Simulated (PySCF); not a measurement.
**CH₄BNP₂: geometry, spin-spin couplings**

Wanted: the spin-spin couplings of CH₄BNP₂ (`N#CB(P)P`), by calculation.

Programs: PySCF 2.14.0, with density-fitted response routines of our own. Each step states its level of theory. These are calculated values for one molecule in the gas phase, unless marked as measured. Atoms count from 0, in the outputs and in this text.

### Step 1. The molecule as given

9 atoms, charge 0, multiplicity 1; geometry from: GFN2-xTB. The atoms were then displaced at random by about 0.01 Å, so the start is not that level's minimum.

Bonds of the start (Å): N0–C1 1.14, C1–B2 1.51, B2–P3 1.91, B2–P4 1.86, P3–H5 1.38, P3–H6 1.36, P4–H7 1.38, P4–H8 1.41.

### Step 2. Geometry optimisation at PBE0-D3(BJ)/def2-SVP

Job settings and geometry (Å):

```
{"job": {"xc": "PBE0", "basis": "def2-SVP", "d3": "d3bj", "grid": 1, "shake": 0.01, "kind": "geom"}, "charge": 0, "multiplicity": 1}
N      0.359590     2.810920     0.265310
C      0.160630     1.719520     0.022900
B     -0.059620     0.241810    -0.218060
P      1.382820    -0.723560    -1.016860
P     -1.781420    -0.448620    -0.070860
H      1.270600    -1.920630    -0.329500
H      2.449050    -0.231130    -0.323120
H     -1.518760    -1.664170     0.525840
H     -2.205090     0.198710     1.110620
```

The run is started by

```
$ OMP_NUM_THREADS=1 python probes_run.py task.json out
```

This one command runs all jobs of the session in turn.

What it wrote:

```text
step   0  E = -802.09761146  max force = 0.067585
step   1  E = -802.10288402  max force = 0.006715
step   2  E = -802.10315938  max force = 0.001692
step   3  E = -802.10320124  max force = 0.000729
step   4  E = -802.10321841  max force = 0.000834
step   5  E = -802.10322325  max force = 0.000316
optimisation converged
```

Wall time 29 s (1 thread of Arm Neoverse N1, shared host); peak memory 0.41 GiB.

The steps of the relaxation:

```
step  energy from step 0 (eV)  largest force component (eV/Å)
   0                   0.0000                          3.4754
   1                  -0.1435                          0.3453
   2                  -0.1510                          0.0870
   3                  -0.1521                          0.0375
   4                  -0.1526                          0.0429
   5                  -0.1527                          0.0162
```

Distances of close pairs at the start and the end, largest changes first:

```
 bond  before (Å)  after (Å)  change (Å)
P3–H6       1.364      1.420      +0.056
P4–H7       1.379      1.421      +0.041
P3–H5       1.385      1.421      +0.036
B2–P4       1.861      1.889      +0.028
N0–C1       1.136      1.162      +0.026
C1–B2       1.513      1.535      +0.021
B2–P3       1.911      1.890      -0.021
P4–H8       1.412      1.420      +0.008
```

The next job starts from the end point, and lists it.

```
                         at the end point                value
  point group (found at 0.08 Å tolerance)                   Cs
rotational constants (GHz, main isotopes)  2.675, 2.650, 1.352
                        dipole moment (D)                 3.63
```

### Step 3. Indirect couplings: B3LYP/6-31G*

Job settings and geometry (Å):

```
{"job": {"kind": "j", "xc": "B3LYP", "basis": "6-31G*"}, "charge": 0, "multiplicity": 1}
N      0.398311     2.846589     0.246306
C      0.218740     1.717811     0.037066
B     -0.003930     0.216993    -0.193536
P      1.400252    -0.760423    -0.996142
P     -1.771889    -0.434656    -0.058088
H      1.276022    -2.013457    -0.337727
H      2.510108    -0.244178    -0.276592
H     -1.551036    -1.720112     0.505404
H     -2.202314     0.246183     1.111640
```

Method: B3LYP/6-31G* indirect spin-spin coupling, non-relativistic, gas phase.

What it wrote:

```text
coarse grid: 8968 points
cycle   1  E = -802.8277329291  dE =  3.570e-01  |g| = 3.084e-01  |ddm| = 3.103e+00
cycle   2  E = -802.7277664540  dE =  9.997e-02  |g| = 7.290e-01  |ddm| = 8.895e-01
cycle   3  E = -802.8551936539  dE = -1.274e-01  |g| = 8.228e-02  |ddm| = 5.623e-01
cycle   4  E = -802.8571960084  dE = -2.002e-03  |g| = 2.968e-02  |ddm| = 1.563e-01
cycle   5  E = -802.8574460141  dE = -2.500e-04  |g| = 1.100e-02  |ddm| = 4.904e-02
cycle   6  E = -802.8574888328  dE = -4.282e-05  |g| = 1.035e-03  |ddm| = 1.529e-02
cycle   7  E = -802.8574891927  dE = -3.599e-07  |g| = 2.586e-04  |ddm| = 2.099e-03
final grid: 78752 points
cycle   8  E = -802.7968608458  dE = -5.995e-06  |g| = 1.855e-03  |ddm| = 1.476e-02
cycle   9  E = -802.7968608859  dE = -4.012e-08  |g| = 1.828e-03  |ddm| = 4.139e-03
cycle  10  E = -802.7968618285  dE = -9.425e-07  |g| = 4.618e-04  |ddm| = 2.215e-03
cycle  11  E = -802.7968618764  dE = -4.788e-08  |g| = 1.996e-04  |ddm| = 5.052e-04
cycle  12  E = -802.7968618846  dE = -8.265e-09  |g| = 5.354e-05  |ddm| = 1.778e-04
cycle  13  E = -802.7968618854  dE = -7.940e-10  |g| = 1.180e-05  |ddm| = 7.162e-05
converged SCF energy = -802.7968618854

Indirect spin-spin couplings (Hz)
  i      j    bonds     total        FC       PSO       DSO        SD
  0 N    1 C    1    -18.028   -14.894     1.929    -0.000    -5.063
  0 N    2 B    2     -0.147     0.205    -0.266     0.066    -0.152
  0 N    3 P    3     -1.874    -3.900     1.774     0.037     0.216
  0 N    4 P    3     -1.888    -3.904     1.761     0.037     0.218
  0 N    5 H    4     -0.311    -0.439    -0.033     0.134     0.027
  0 N    6 H    4     -0.253    -0.284     0.045     0.026    -0.040
  0 N    7 H    4     -0.313    -0.441    -0.034     0.134     0.027
  0 N    8 H    4     -0.251    -0.282     0.045     0.026    -0.040
  1 C    2 B    1     94.027    94.663    -1.327     0.316     0.375
  1 C    3 P    2      1.344     1.208     0.329     0.044    -0.238
  1 C    4 P    2      1.193     1.057     0.327     0.044    -0.236
  1 C    5 H    3      5.242     5.379     0.078    -0.237     0.022
  1 C    6 H    3      2.298     2.193    -0.077     0.216    -0.035
  1 C    7 H    3      5.187     5.323     0.078    -0.237     0.022
  1 C    8 H    3      2.358     2.252    -0.077     0.218    -0.035
  2 B    3 P    1     67.828    80.397   -12.851     0.216     0.065
  2 B    4 P    1     68.078    80.657   -12.861     0.216     0.066
  2 B    5 H    2     -2.190    -1.672    -0.472    -0.056     0.010
  2 B    6 H    2     -1.240    -0.764    -0.422    -0.054     0.001
  2 B    7 H    2     -2.150    -1.633    -0.470    -0.057     0.010
  2 B    8 H    2     -1.254    -0.777    -0.423    -0.054     0.000
  3 P    4 P    2    113.473   117.098    -2.516    -0.039    -1.071
  3 P    5 H    1    225.417   221.288     3.456     0.379     0.294
  3 P    6 H    1    238.227   234.325     3.167     0.370     0.365
  3 P    7 H    3      2.290     2.974    -0.418     0.026    -0.293
  3 P    8 H    3     37.821    38.357    -0.209    -0.466     0.138
  4 P    5 H    3      2.208     2.887    -0.415     0.028    -0.292
  4 P    6 H    3     38.017    38.554    -0.209    -0.465     0.137
  4 P    7 H    1    225.813   221.684     3.454     0.378     0.296
  4 P    8 H    1    238.194   234.289     3.174     0.370     0.360
  5 H    6 H    2     -5.215    -4.161     0.372    -1.490     0.063
  5 H    7 H    4      2.990     1.959    -0.466     1.481     0.016
  5 H    8 H    4     -0.460     0.152     0.219    -0.833     0.002
  6 H    7 H    4     -0.418     0.189     0.216    -0.825     0.002
  6 H    8 H    4      6.967     7.550     0.299    -0.882     0.001
  7 H    8 H    2     -5.178    -4.124     0.372    -1.489     0.063
```

Wall time 19 s (1 thread of Arm Neoverse N1, shared host); peak memory 0.48 GiB.

This basis has no tight s functions, so the Fermi-contact terms are rough.

Couplings of 1 Hz or more over one to four bonds, nine at most for each number, with means over like pairs (isotopes 11B, 13C, 1H, 15N, 31P):

```
 pair  bonds  J (Hz)  Fermi contact (Hz)
P3–H5      1   231.9               227.9
C1–B2      1    94.0                94.7
B2–P3      1    68.0                80.5
N0–C1      1   -18.0               -14.9
P3–P4      2   113.5               117.1
H5–H6      2    -5.2                -4.1
B2–H5      2    -1.7                -1.2
C1–P3      2     1.3                 1.1
P3–H7      3    20.1                20.7
C1–H5      3     3.8                 3.8
N0–P3      3    -1.9                -3.9
H5–H7      4     2.3                 2.5
```

Means hide unlike values in this fixed geometry: P3–H7 from 2.2 to 38.0 Hz; H5–H7 from -0.5 to 7.0 Hz. They hold only if the pairs exchange fast.

Quadrupole couplings from the field gradients of the same density:

```
atom  isotope  eQq/h (MHz)     η
  N0      14N       -4.292  0.40
  B2      11B        3.748  0.10
```

### Step 4. Results

```
                                    quantity                                           value
                                 point group                                              Cs
        rotational constants (main isotopes)                            2.68, 2.65, 1.35 GHz
largest coupling of the table (B3LYP/6-31G*)  ¹J(P,H) P3–H5, 231.9 Hz (mean over like pairs)
```

**Reading.** The start of the PBE0/def2-SVP relaxation was shaken at random by about 0.01 Å, so part of the energy gained, and of the first lengths quoted, undoes that. Over 5 steps the energy fell by 0.153 eV; of the close pairs, P3–H6 changed most, 1.364 to 1.420 Å. In the run at B3LYP/6-31G*, the largest coupling of the table is P3–H5 (mean over like pairs), 231.9 Hz, of which the Fermi-contact term gives 227.9 Hz. Couplings from bases without tight functions are rough.
